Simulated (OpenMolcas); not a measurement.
# Nb⁴⁺ among point charges: CASSCF and CASPT2 levels and susceptibility

How does a field of 4 point charges split the states of Nb⁴⁺, and what χT follows?

Program: OpenMolcas 26.06. Level of theory: state-averaged CASSCF and CASPT2, spin-orbit coupling by RASSI with atomic mean-field integrals. These are calculated values, not measurements, unless marked.

**1. The atom as given**

* Species: Nb⁴⁺ (niobium, Z = 41, 37 electrons)
* Basis: ANO-RCC-VDZP [6s5p3d1f], 43 functions
* Scalar Hamiltonian: DKH2, point nucleus
* Inactive shells: 1s 2s 2p 3s 3p 3d 4s 4p
* Active space: 1 electron in 5 orbitals (4d)
* Some configurations of this space: 4d
* Orbitals: optimised for each spin and parity, averaged over all roots

The outer shells:

4d
```
4d [↑ ][  ][  ][  ][  ]
```

The ion sits among 4 point charges of -2 e arranged as a tetrahedron (Td), 2.08 Å from the ion.

The work runs as a chain of OpenMolcas steps in one folder; each step below is one input file. Labels, J, g values, rates, χT and fits are worked out afterwards by a script from the matrices that RASSI stores.

**2. GATEWAY and SEWARD: basis and integrals**

The input, a.inp:

```
&GATEWAY
Coord
1

Nb 0.0 0.0 0.0
Basis=ANO-RCC-VDZP
Group=NoSym
NoMove
AngMom=0.0 0.0 0.0
AMFI
XField
4 Angstrom 0
1.200889 1.200889 1.200889 -2.000000
1.200889 -1.200889 -1.200889 -2.000000
-1.200889 1.200889 -1.200889 -2.000000
-1.200889 -1.200889 1.200889 -2.000000
&SEWARD
```

On the command line:

```console
> OMP_NUM_THREADS=1 MOLCAS_MEM=1689 MOLCAS_PROJECT=a pymolcas a.inp > a.log
```

Standard output:

```text
Basis set label: NB.ANO-RCC...6S5P3D1F.

      Electronic valence basis set:
      ------------------
      Associated Effective Charge  41.000000 au
      Associated Actual Charge     41.000000 au
      Nuclear Model: Point charge

      Shell  nPrim  nBasis  Cartesian Spherical Contaminant
         s      21       6        X
         p      18       5        X
         d      13       3                 X
         f       6       1                 X
                  Relativistic Douglas-Kroll-Hess integrals:
                    - DKH order of Hamiltonian: 2
                    - DKH order of Properties : 0
                  Atomic mean-field integrals
```

**3. CASSCF: doublets, 5 roots**

The input, a.inp:

```
&RASSCF
FileOrb=start.orb
Symmetry=1
Spin=2
nActEl=1 0 0
Inactive=18
Ras2=5
CIRoot=5 5 1
SDav=5
CIMx=300
Iter=120 100
PrWF=0.3
OrbListing=Nothing
MaxOrb=0
>>> COPY $Project.JobIph JOB001
```

start.orb holds the contracted functions of the basis, ordered by shell, or the orbitals of the step before.

Standard output (excerpt; [...] marks lines left out):

```text
[...]
      Number of active orbitals                  5
[...]
      Spin quantum number                      0.5
[...]
      Active orbitals                            5
[...]
      Number of CSFs                             5
      Number of root(s) required                 5
[...]
      Convergence after  9 iterations
[...]
      Natural orbitals and occupation numbers for root  1
      sym 1:   0.000000   0.000000   1.000000   0.000000   0.000000
      Natural orbitals and occupation numbers for root  2
      sym 1:   0.000000   0.000000   0.000000   0.000000   1.000000
      Natural orbitals and occupation numbers for root  3
      sym 1:   1.000000   0.000000   0.000000   0.000000   0.000000
::    RASSCF root number  1 Total energy:  -3822.01460849
::    RASSCF root number  2 Total energy:  -3822.01460849
::    RASSCF root number  3 Total energy:  -3821.99585188
::    RASSCF root number  4 Total energy:  -3821.99585188
::    RASSCF root number  5 Total energy:  -3821.99585188
```

**4. State interaction with spin-orbit coupling**

The input, a.inp:

```
&RASSI
NrOfJobIphs=1 5
1 2 3 4 5
IphNames
JOB001
EJob
SpinOrbit
DIPRint=1.0
SOCoupling=1000.0
Subsets=2
Property=9
'ANGMOM' 1 'ANGMOM' 2 'ANGMOM' 3 'MLTPL  1' 1 'MLTPL  1' 2 'MLTPL  1' 3
'AMFI' 1 'AMFI' 2 'AMFI' 3
SOProperty=3
'ANGMOM' 1 'ANGMOM' 2 'ANGMOM' 3
```

Standard output (excerpt; [...] marks lines left out):

```text
SPIN-FREE ENERGIES:
  (Shifted by EMIN (a.u.) =      -3822.0146084856)
 SF State       Relative EMIN(au)   Rel lowest level(eV)    D:o, cm**(-1)      L_eff
     1             0.0000000000        0.0000000000              0.0000         2.0
     2             0.0000000000        0.0000000000              0.0000         2.0
     3             0.0187566103        0.5103933667           4116.6001         2.0
     4             0.0187566103        0.5103933667           4116.6001         2.0
     5             0.0187566103        0.5103933667           4116.6001         2.0
     Dipole printing threshold changed to   1.00000000E+00
[...]
Eigenvalues of complex Hamiltonian:
   -----------------------------------
  (Shifted by EMIN (a.u.) =      -3822.0146084856)
 SO State       Relative EMIN(au)   Rel lowest level(eV)    D:o, cm**(-1)     J-value
     1            -0.0008740908        0.0000000000              0.0000         1.8
     2            -0.0008740908        0.0000000000              0.0000         1.2
     3            -0.0008740908        0.0000000000              0.0000         1.0
     4            -0.0008740908        0.0000000000              0.0000         1.8
     5             0.0180990659        0.5162858950           4164.1266         1.9
     6             0.0180990659        0.5162858950           4164.1266         1.9
     7             0.0180990659        0.5162858950           4164.1266         1.4
     8             0.0180990659        0.5162858950           4164.1266         1.4
     9             0.0218198805        0.6175344185           4980.7510         1.9
    10             0.0218198805        0.6175344185           4980.7510         1.9
Weights of the five most important spin-orbit-free states for each spin-orbit state.
[...]
```

Time for these steps: 1.7 s (1 thread of Arm Neoverse V1, shared host).

Spin-free states, with their symmetry labels:

```tsv
state	degeneracy	E (cm-1)	free-ion L (%)
2E	2	0	D (100)
2T2	3	4117	D (100)
```

With spin-orbit coupling:

| E (cm-1) | Degeneracy | Label | 2S+1 | g |
| --- | --- | --- | --- | --- |
| 0.0 | 4 | Γ8 | 2 |  |
| 4164 | 4 | Γ8 | 2 |  |
| 4981 | 2 | Γ7 | 2 | 1.97 1.97 1.97 |

Principal g values are given for doublets only; a zero marks a field direction without first-order Zeeman splitting.

Powder χT (cm³ K/mol): 0.19 at 2 K, 0.19 at 5 K, 0.19 at 10 K, 0.19 at 20 K, 0.20 at 50 K, 0.21 at 100 K, 0.22 at 150 K, 0.23 at 200 K, 0.24 at 250 K, 0.25 at 300 K.

A ligand-field fit to the states below 45000 cm-1 gives 10Dq = -4117 cm-1, the gap between the two states.

Orbitals of the lowest block (energies include the constant potential of the surroundings):

```tsv
shell	space	energy (hartree)	mean occupation	⟨r²⟩ (bohr²)
1s	inactive	-700.9568	2.000	0.00172
2s	inactive	-100.5442	2.000	0.0292
2p	inactive	-89.5599	6.000	0.0231
3s	inactive	-17.7136	2.000	0.222
3p	inactive	-14.0132	6.000	0.228
3d	inactive	-7.9424	10.000	0.224
4s	inactive	-2.3050	2.000	1.50
4p	inactive	-1.1907	6.000	1.80
4d	RAS2		1.000	3.28
```

**5. CASPT2: IPEA 0.25, imaginary shift 0.1 (closed shells correlated: 4s 4p)**

The input, a.inp:

```
>>> COPY JOB001 $Project.JobIph
&CASPT2
Multistate=5 1 2 3 4 5
NoMult
Frozen=14
IPEA=0.25
Imaginary=0.1
MaxIter=60
WThr=0.0 0.3 0.05
PrWF=0.5
NoMix
```

Standard output:

```text
Orbital specifications:
      -----------------------

      Symmetry species                           1
                                                 a
      Frozen orbitals                           14
      Inactive orbitals                          4
      Active orbitals                            5
      Secondary orbitals                        20
      Deleted orbitals                           0
      Number of basis functions                 43
Type of calculation                        SS-CASPT2
      Fock operator                              state-specific
      IPEA shift                                 0.25
      Real shift                                 0.00
      Imaginary shift                            0.10
      The input orbitals will be transformed to quasi-canonical
Reference energy:       -3822.0146084856
      E2 (Non-variational):      -0.1506638866
      Shift correction:          -0.0000875088
      E2 (Variational):          -0.1507513954
      Total energy:           -3822.1653598809
      Residual norm:              0.0000001490
      Reference weight:           0.96588
      Contributions to the CASPT2 correlation energy
      Active & Virtual Only:          0.0000000002
      One Inactive Excited:          -0.0323902357
      Two Inactive Excited:          -0.1182736511
Reference energy:       -3822.0146084856
      E2 (Non-variational):      -0.1507063663
      Shift correction:          -0.0000876245
      E2 (Variational):          -0.1507939908
      Total energy:           -3822.1654024763
      Residual norm:              0.0000001495
      Reference weight:           0.96585
      Contributions to the CASPT2 correlation energy
      Active & Virtual Only:          0.0000000002
      One Inactive Excited:          -0.0324338381
      Two Inactive Excited:          -0.1182725284
::    CASPT2 Root  1     Total energy:  -3822.16535988
::    CASPT2 Root  2     Total energy:  -3822.16540248
::    CASPT2 Root  3     Total energy:  -3822.14723181
::    CASPT2 Root  4     Total energy:  -3822.14722915
::    CASPT2 Root  5     Total energy:  -3822.14667100
```

Time for this run: 0.67 s (1 thread of Arm Neoverse V1, shared host).

SS-CASPT2: lowest energy less the reference's lowest, -0.1508 hartree; reference weights 0.966.

Spin-free states, with their symmetry labels:

```tsv
state	degeneracy	E (cm-1)	free-ion L (%)
2E	2	0	D (100)
2T2	3	4025	D (100)
```

With spin-orbit coupling:

```tsv
E (cm-1)	Degeneracy	Label	2S+1	g
0	4	Γ8	2	
4080	4	Γ8	2	
4890	2	Γ7	2	1.97 1.97 1.97
```

Powder χT (cm³ K/mol): 0.18 at 2 K, 0.18 at 5 K, 0.18 at 10 K, 0.19 at 20 K, 0.19 at 50 K, 0.20 at 100 K, 0.22 at 150 K, 0.23 at 200 K, 0.24 at 250 K, 0.25 at 300 K.

A ligand-field fit to the states below 45000 cm-1 gives 10Dq = -4025 cm-1, the gap between the two states.

**6. The methods side by side**

A. CASSCF
B. SS-CASPT2, IPEA 0.25, imaginary shift 0.1 (closed shells correlated: 4s 4p)

```tsv
method	ground state	first state of that spin (cm-1)	first gap with spin-orbit (cm-1)	χT at 300 K
A	2E	2T2 4117	4164.1	0.25
B	2E	2T2 4025	4080.7	0.25
```

**7. What came out**

```
                                            quantity                                                                        value
                                              method  SS-CASPT2, IPEA 0.25, imaginary shift 0.1 (closed shells correlated: 4s 4p)
                              spin-free ground state                                               2E, 2-fold in its orbital part
first state of the same spin within the active space                                                             2T2 at 4020 cm⁻¹
                                        lowest level                                                                    4-fold Γ8
                                          next level                                                                  4080.7 cm⁻¹
                                         χT at 300 K                                                               0.25 cm³ K/mol
                           effective moment at 300 K                                                                      1.41 μB
```

Cost by method:

```tsv
method	time of its own steps	time with the reference
A. CASSCF	1.7 s	1.7 s
B. SS-CASPT2, IPEA 0.25, imaginary shift 0.1, +4s 4p	0.67 s	2.4 s
```

Times are of one thread on a shared host.

**Reading.** The spin-free ground state (2E) comes to 100 % from free-ion D terms and keeps the highest spin of the shell. χT at 300 K is 0.25, against 0.38 cm³ K/mol for the spin alone, so orbital moment lowers it. A ligand-field fit to the states below 45000 cm-1 gives 10Dq = -4025 cm-1, the gap between the two states. CASPT2 does not keep the components of a term degenerate, and the means are used. An orbital doublet at a regular site is open to a Jahn-Teller distortion, which this geometry leaves out. The field of point charges can differ much from that of real complexes. Point charges carry no covalency, so the field is a model and not that of real ligands.
